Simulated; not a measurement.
# As (puckered monolayer type, one sheet): Wannier functions and tight-binding models, part 2 of 4

Where do the localised orbitals of As (puckered monolayer type, one sheet) sit, how far are they spread, and how do the settings change that? The runs, in order: PBE, valence s p on half of the atoms, 4×4×1; PBE, valence s p on half of the atoms, 2×4×1; PBE, valence s p on half of the atoms, 6×6×1; PBE, all s p, disentangled, 4×4×1; r2SCAN, valence s p on half of the atoms, 4×4×1; r2SCAN, all s p, disentangled, 4×4×1; PBE with spin-orbit coupling, valence s p on half of the atoms, 4×4×1; PBE with spin-orbit coupling, all s p, disentangled, 4×4×1 (level, trial orbitals, Wannier mesh).

Plane waves, PAW; one sheet in a cell with vacuum, so ε is a mean over the cell's height. Earlier steps stand in the parts before.

### 4 PBE, valence s p on half of the atoms, 6×6×1

File input.yaml:

```yaml
crystal:
  lattice:
    - [4.8073445447, 0.0, 0.0]
    - [0.0, 3.6338992125, 0.0]
    - [0.0, 0.0, 28.2703730404]
  atoms:
    - { symbol: As, position: [0.0760356201, 0.0, 0.3777315117] }
    - { symbol: As, position: [0.4239643799, 0.5, 0.3777315117] }
    - { symbol: As, position: [0.5760356201, 0.5, 0.2943501751] }
    - { symbol: As, position: [0.9239643799, 0.0, 0.2943501751] }
  periodic: [true, true, false]
kpoints:
  mp_grid: { grid: [4, 6, 1] }
  band_path:
    path: [[0, 0, 0], [0.5, 0, 0], [0.5, 0.5, 0], [0, 0.5, 0], [0, 0, 0]]
    npoints: 10
hamiltonian:
  xc: pbe
scf:
  occupations: { method: fixed }
  n_extra_bands: 6
output:
  forces: false
  stress: false
  eigenvalues: true
  wannier:
    kmesh: [6, 6, 1]
    projections:
      - { site: 0, l: s, shell: 4 }
      - { site: 0, l: p, shell: 4 }
      - { site: 2, l: s, shell: 4 }
      - { site: 2, l: p, shell: 4 }
    minimise: true
    write_hr: true
    conv_tol: 1.0e-08
    max_iter: 3000
```

Log (excerpt; [...] marks lines left out):

```text
scf.n_extra_bands = 6 over 30 filled bands (N_el = 60.0): the run solves 36 bands
[...]
Pseudopotentials: kind: paw
Pseudopotential: As, paw, valence charge 15, recommended cutoff 420 eV (normal), As.paw
Functional definition: PBE
[...]
Crystal: 4 atoms, lattice volume = 493.867 Å³
Basis set: ecut = 420 eV, 9579 PW (Γ)
Bands: 36, of which v1, the nominal top of the filled ones, is band 30 counted from 1 (29 counted from 0)
[...]
SCF converged after 6 iterations
Free energy (F): -19424.364857 eV
[...]
E sigma→0 (E₀):  -19424.364857 eV
Fermi energy:    -4.720448 eV
[...]
--- Band table (eV; the first three rows and the last of 12) ---
[...]
  ° read free of the cell's end (the report's vacuum.weakly_bound_levels)
Wannier search: line search 1 of at most 3000: gauge-dependent spread (as the search counts it) 4.6293907 Å², largest recent change 3.1e0 Å² and fall left 7.1e-2 Å² against conv_tol 1.0e-8 Å², 0 stops escaped
```

Wall time 19 s (1 × NVIDIA H100 80GB HBM3 with 2 threads of AMD EPYC 7R13 (Zen 3), shared host); peak host memory 1.3 GiB.

wannier.win names the bands that the functions span: combinations of 21-30 (counted from 1; 30 are filled). Combinations are drawn from entangled bands, so such a model needn't follow any one band.

The head of wannier.spreads.toml:

```toml
omega_i_ang2 = 16.68634066795107
omega_d_ang2 = 0.04916913959313012
omega_od_ang2 = 1.203876646250732
omega_total_ang2 = 17.939386453794935
least_projectability = 0.5281195645688792
b_vectors_match_mmn = true
n_iter = 23
converged = true
rejected_fitted_steps = 0
```

The functions (centres in Å, on-site energies from the top of the filled bands):

```csv
n,x,y,z,spread (Å²),on-site (eV),nearest atoms,distance (Å)
1,0.028,0.000,10.923,2.266,-5.701,As1,0.42
2,0.149,0.000,9.566,2.152,-6.483,As1,1.13
3,1.166,-0.846,10.626,2.276,-6.401,As1,1.17
4,1.166,0.846,10.626,2.276,-6.401,As1,1.17
5,2.432,1.817,8.077,2.266,-5.701,As3,0.42
6,2.552,1.817,9.434,2.152,-6.483,As3,1.13
7,3.570,2.662,8.374,2.276,-6.401,As3,1.17
8,3.570,0.971,8.374,2.276,-6.401,As3,1.17
```

Along the path each interpolated band stays within 0.70, 0.70, 2.36, 2.36, 0.41, 0.36, 0.61, 0.61 eV of the nearest computed level, from the lowest band up.

Misses of an eV or more mean that the model does not follow those bands.

### 5 PBE, all s p, disentangled, 4×4×1

input.yaml, as its differences from that of step 4:

```diff
@@ -20,3 +20,3 @@
   occupations: { method: fixed }
-  n_extra_bands: 6
+  n_extra_bands: 16
 output:
@@ -26,8 +26,4 @@
   wannier:
-    kmesh: [6, 6, 1]
-    projections:
-      - { site: 0, l: s, shell: 4 }
-      - { site: 0, l: p, shell: 4 }
-      - { site: 2, l: s, shell: 4 }
-      - { site: 2, l: p, shell: 4 }
+    kmesh: [4, 4, 1]
+    projections: [{ species: As, l: s, shell: 4 }, { species: As, l: p, shell: 4 }]
     minimise: true
@@ -36 +32,2 @@
     max_iter: 3000
+    disentanglement: { window: [-30.72, 12.2], frozen_window: [-12.72, -2.3] }
```

Log:

```text
scf.n_extra_bands = 16 over 30 filled bands (N_el = 60.0): the run solves 46 bands
Engine: dft, x86_64-unknown-linux-gnu
Pseudopotentials: kind: paw
Pseudopotential: As, paw, valence charge 15, recommended cutoff 420 eV (normal), As.paw
Functional definition: PBE
  parameter kappa = 0.804
  parameter beta = 0.06672455060314922
  exchange = pbe_x(kappa = kappa, mu = beta*pi^2/3)
  correlation = pbe_c(beta = beta)
Crystal: 4 atoms, lattice volume = 493.867 Å³
Basis set: ecut = 420 eV, 9579 PW (Γ)
Bands: 46, of which v1, the nominal top of the filled ones, is band 30 counted from 1 (29 counted from 0)
Symmetry: 8 space group operations
Space group: Pmna (ITA 53), of the structure as read, at distance tolerance 7.9e-5 Å
k-points: 12 of 24
Non-local potential: As, projectors of the file, l = 0: 2, l = 1: 2, l = 2: 3, l = 3: 1
PAW form: soft (Blöchl's): semilocal exchange-correlation on the pseudo side does not see the compensation charge
PAW one-centre angular grid: As, 590 points (default); XC on 64 Gauss nodes
Initial density: superposition of atomic densities (neutral atoms: chi_scale 0, normalization atom), corrected by the library's trained network
Initial wavefunctions: pseudopotential atomic-orbital guess
Functional: x = pbe(κ = 0.804, μ = 0.2195149727645171), c = pbe(β = 0.06672455060314922)
SCF iter   1: F=—  HF=-19424.365903 eV  |F-HF|=—  |Δ(HF+E_count)|=         —  Δρ=9.02e-4  dr2=8.18e-3  ethr=1.77e-3  ⟨swp⟩=6.3  Hψ=1953  notcnv=0  defer=168
preconditioner: auto → Resta (q_TF=auto, 1.920 Å⁻¹)  ε∞=1.4  [insulator: Δε(μ)=0.923 eV  Ē_g=11.464 eV  n_scr=56 (ndim 8)  ℏωp=7.5 eV  f_vac=0.775  ε∞_Penn≈1.4  vacuum switching on, ρ_ref=9.5e-3 e/Å³]
SCF iter   2: F=—  HF=-19424.363705 eV  |F-HF|=—  |Δ(HF+E_count)|=   2.20e-3  Δρ=3.78e-4  dr2=7.64e-4  ethr=1.36e-5  ⟨swp⟩=5.0  Hψ=1314  notcnv=0  defer=168
SCF iter   3: F=—  HF=-19424.364259 eV  |F-HF|=—  |Δ(HF+E_count)|=   5.53e-4  Δρ=2.06e-4  dr2=1.15e-4  ethr=1.27e-6  ⟨swp⟩=2.9  Hψ=585  notcnv=0  defer=168
SCF iter   4: F=—  HF=-19424.364680 eV  |F-HF|=—  |Δ(HF+E_count)|=   4.21e-4  Δρ=3.76e-5  dr2=4.59e-6  ethr=1.91e-7  ⟨swp⟩=3.2  Hψ=672  notcnv=0  defer=168
SCF iter   5: F=—  HF=-19424.364857 eV  |F-HF|=—  |Δ(HF+E_count)|=   1.77e-4  Δρ=9.68e-6  dr2=3.29e-7  ethr=7.66e-9  ⟨swp⟩=4.0  Hψ=1036  notcnv=0  defer=168
SCF iter   6: F=-19424.364857 eV  HF=-19424.364857 eV  |F-HF|=5.51e-9  |Δ(HF+E_count)|=   7.19e-7  Δρ=1.18e-6  dr2=9.64e-9  ethr=1.67e-10  ⟨swp⟩=23.1  Hψ=4369  notcnv=0
SCF 1 converged in 6 iterations: F = -19424.364857 eV  dr2 = 9.64e-9
NSCF: frozen V_eff on 41 k-points
NSCF: frozen V_eff on 11 k-points
the Wannier pass solved 11 of the 16 points of its mesh, and has the states at the others by symmetry: states obtained by the crystal's operations at points that were solved too leave a residual of 4.40e-13 eV (read by the count's bands and the next), within 1.67e-5 eV
NSCF: frozen V_eff on 11 k-points
the Wannier pass solved 11 of the 16 points of its mesh, and has the states at the others by symmetry: states obtained by the crystal's operations at points that were solved too leave a residual of 4.34e-13 eV (read by the count's bands and the next), within 1.67e-5 eV
NSCF: frozen V_eff on 11 k-points
the Wannier pass solved 11 of the 16 points of its mesh, and has the states at the others by symmetry: states obtained by the crystal's operations at points that were solved too leave a residual of 4.78e-13 eV (read by the count's bands and the next), within 1.67e-5 eV
NSCF: frozen V_eff on 11 k-points
the Wannier pass solved 11 of the 16 points of its mesh, and has the states at the others by symmetry: states obtained by the crystal's operations at points that were solved too leave a residual of 4.86e-13 eV (read by the count's bands and the next), within 1.67e-5 eV
SCF converged after 6 iterations
Free energy (F): -19424.364857 eV
Harris-Foulkes:  -19424.364857 eV  (|F-HF|=5.51e-9)
Internal energy: -19424.364857 eV  (E = F + TS)
E sigma→0 (E₀):  -19424.364857 eV
Fermi energy:    -4.720325 eV
--- Per-component energies (eV) ---
  E_band       = -1818.910374
  E_kinetic    = 409.631923
  E_local      = -111967.094096  (includes V_loc(G=0)·N_el)
  E_nonlocal   = -2682.581364
  E_hartree    = 55902.600077
  E_xc         = -315.955105
  E_vxc        = -315.377803  (∫ρ·V_xc dr)
  E_paw        = -7338.773144  (= ΣΔE_a)
  E_vpaw       = 931.317939  (= ΣTr[D̂ρ^β])
  E_aug_tail   = 0.000026  (compensation charges beyond the density's cutoff)
  E_ewald      = 46567.806825
  E_smearing   = -0.000000  (= −TS)
  E_closure    = 0.000000  (closes the sum)
  Σ components = -19424.364857   (vs F -19424.364857, Δ=0.00e0)
--- Band table (eV; the first three rows and the last of 12) ---
  k-point 0: bands = ["-40.3637", "-40.3567", "-40.3329", "-40.3164", "-40.3067", "-40.2643", "-40.2583", "-40.2575", "-40.2522", "-40.2320", "-40.2278", "-40.2248", "-40.2174", "-40.1998", "-40.1985", "-40.1919", "-40.1677", "-40.1661", "-40.1648", "-40.1538", "-18.7926", "-16.6776", "-13.9691", "-10.7488", "-9.3529", "-8.4046", "-7.3468", "-6.1579", "-5.7914", "-4.7203", "-3.7994", "-2.6047", "-2.1450", "-1.4245 (-1.4245°)", "-0.4192 (-0.4257°)", "-0.2866 (-0.2983°)", "0.6597", "0.6807", "0.7355", "0.9891", "1.8832", "2.2311", "2.8292", "3.2779", "3.3051", "3.6425"]
  k-point 1: bands = ["-40.3590", "-40.3493", "-40.3323", "-40.3121", "-40.3018", "-40.2656", "-40.2643", "-40.2602", "-40.2464", "-40.2420", "-40.2316", "-40.2263", "-40.2102", "-40.1978", "-40.1974", "-40.1955", "-40.1706", "-40.1688", "-40.1658", "-40.1546", "-18.5213", "-16.3879", "-14.2330", "-11.1638", "-9.1247", "-8.2518", "-8.1631", "-6.7122", "-6.0447", "-4.9121", "-3.5468", "-2.6941", "-1.2492 (-1.2492°)", "-0.8554 (-0.8554°)", "-0.5523 (-0.5523°)", "-0.1119 (-0.1180°)", "0.0237 (0.0124°)", "0.6869", "0.9740", "0.9907", "1.7997", "2.2012", "2.5199", "2.5309", "3.4807", "3.6268"]
  k-point 2: bands = ["-40.3472", "-40.3318", "-40.3285", "-40.3033", "-40.2900", "-40.2769", "-40.2699", "-40.2678", "-40.2615", "-40.2348", "-40.2312", "-40.2289", "-40.2102", "-40.1991", "-40.1967", "-40.1967", "-40.1805", "-40.1720", "-40.1641", "-40.1572", "-17.7311", "-15.5333", "-15.1687", "-12.5156", "-8.8260", "-8.5620", "-7.5386", "-7.1265", "-6.2547", "-5.5942", "-3.5995", "-3.0601", "-2.4654", "-2.1184", "-1.0150", "-0.0103 (-0.0102°)", "0.7707 (0.7664°)", "0.9490 (0.9391°)", "1.9013", "1.9137", "2.1914", "3.1359", "3.3622", "3.6467", "4.3076", "4.5113"]
  k-point 11: bands = ["-40.3347", "-40.3347", "-40.3124", "-40.3124", "-40.2795", "-40.2795", "-40.2752", "-40.2752", "-40.2450", "-40.2450", "-40.2372", "-40.2372", "-40.2030", "-40.2030", "-40.2011", "-40.2011", "-40.1759", "-40.1759", "-40.1591", "-40.1591", "-16.2853", "-16.2853", "-14.2414", "-14.2414", "-9.1832", "-9.1832", "-8.6381", "-8.6381", "-5.9210", "-5.9210", "-2.1002", "-2.1002", "-0.5107", "-0.5107", "1.1425", "1.1425", "1.4173", "1.4173", "2.6819 (2.6818°)", "2.6819 (2.6818°)", "3.7897 (3.7879°)", "3.7897 (3.7879°)", "3.9911", "3.9911", "4.4381", "4.4381"]
  ° read free of the cell's end (the report's vacuum.weakly_bound_levels)
Wannier search: line search 1 of at most 3000: gauge-dependent spread (as the search counts it) 9.2663117 Å², largest recent change 2.1e0 Å² and fall left 1.2e-2 Å² against conv_tol 1.0e-8 Å², 0 stops escaped
WARN: <dir> by an estimate from the overlaps, the levels of the selected subspace lie 0.029 eV from the frozen bands on average, midway between mesh points. Up to 0.02 eV counts as a good interpolation. More projections, another frozen window or a finer output.wannier.kmesh can bring them closer
```

Wall time 49 s (1 × NVIDIA H100 80GB HBM3 with 2 threads of AMD EPYC 7R13 (Zen 3), shared host); peak host memory 1.3 GiB.

The windows are typed on the program's own energy scale, on which the last band filled by count tops at -4.72 eV.

The head of wannier.spreads.toml:

```toml
omega_i_ang2 = 21.318468441922164
omega_d_ang2 = 0.047287437766298186
omega_od_ang2 = 3.946969041537582
omega_total_ang2 = 25.312724921226042
least_projectability = 0.7120859078489002
b_vectors_match_mmn = true
n_iter = 31
converged = true
rejected_fitted_steps = 0
dis_converged = true
dis_n_iter = 209
dis_n_moved = 0
dis_level_miss = 0.028644020659902337
```

The functions (centres in Å, on-site energies from the top of the filled bands):

```csv
n,x,y,z,spread (Å²),on-site (eV),nearest atoms,distance (Å)
1,0.811,0.000,10.328,1.611,-3.098,As1,0.57
2,1.592,1.817,10.328,1.611,-3.098,As2,0.57
3,3.215,1.817,8.672,1.611,-3.098,As3,0.57
4,3.996,0.000,8.672,1.611,-3.098,As4,0.57
5,0.542,0.000,11.303,1.612,-2.054,As1,0.65
6,0.001,0.530,10.578,1.553,-2.020,As1,0.65
7,0.001,-0.530,10.578,1.553,-2.020,As1,0.65
8,1.862,1.817,11.303,1.612,-2.054,As2,0.65
9,2.403,1.287,10.578,1.553,-2.020,As2,0.65
10,2.403,2.347,10.578,1.553,-2.020,As2,0.65
11,2.946,1.817,7.697,1.612,-2.054,As3,0.65
12,2.404,1.287,8.422,1.553,-2.020,As3,0.65
13,2.404,2.347,8.422,1.553,-2.020,As3,0.65
14,4.265,0.000,7.697,1.612,-2.054,As4,0.65
15,4.807,-0.530,8.422,1.553,-2.020,As4,0.65
16,4.807,0.530,8.422,1.553,-2.020,As4,0.65
```

The largest hoppings ⟨m, 0|H|n, R⟩, one of each Hermitian pair (signs follow the phases of the functions):

```csv
m,n,R,distance (Å),t (eV)
4,16,0 0 0,1.00,-2.573
1,7,0 0 0,1.00,2.573
2,9,0 0 0,1.00,-2.573
3,12,0 0 0,1.00,2.573
3,13,0 0 0,1.00,-2.573
2,10,0 0 0,1.00,-2.573
1,6,0 0 0,1.00,2.573
4,15,0 0 0,1.00,-2.573
```

Interpolated bands at the corners of the path, eV from the top of the filled bands (the lowest 8 left out):

```csv
point,e9,e10,e11,e12,e13,e14,e15,e16
Γ,-1.07,0.00,0.92,2.12,2.60,3.31,5.46,5.96
X,-0.75,-0.75,1.62,1.62,3.43,3.43,3.53,3.53
S,-1.20,-1.20,2.72,2.72,4.44,4.44,6.27,6.27
Y,-1.73,-1.73,1.28,1.28,2.04,2.04,3.69,3.69
Γ,-1.07,0.00,0.92,2.12,2.60,3.31,5.46,5.96
```

Along the path each interpolated band stays within 0.24, 0.10, 0.04, 0.02, 0.16, 0.15, 0.20, 0.07, 0.13, 0.06, 0.16, 0.16 and so on, 0.54 at most for the rest, eV of the nearest computed level, from the lowest band up; bands outside the frozen window needn't match, and between the mesh's points a coarse mesh lets the others stray too.

(Part 2 of 4 ends here.)
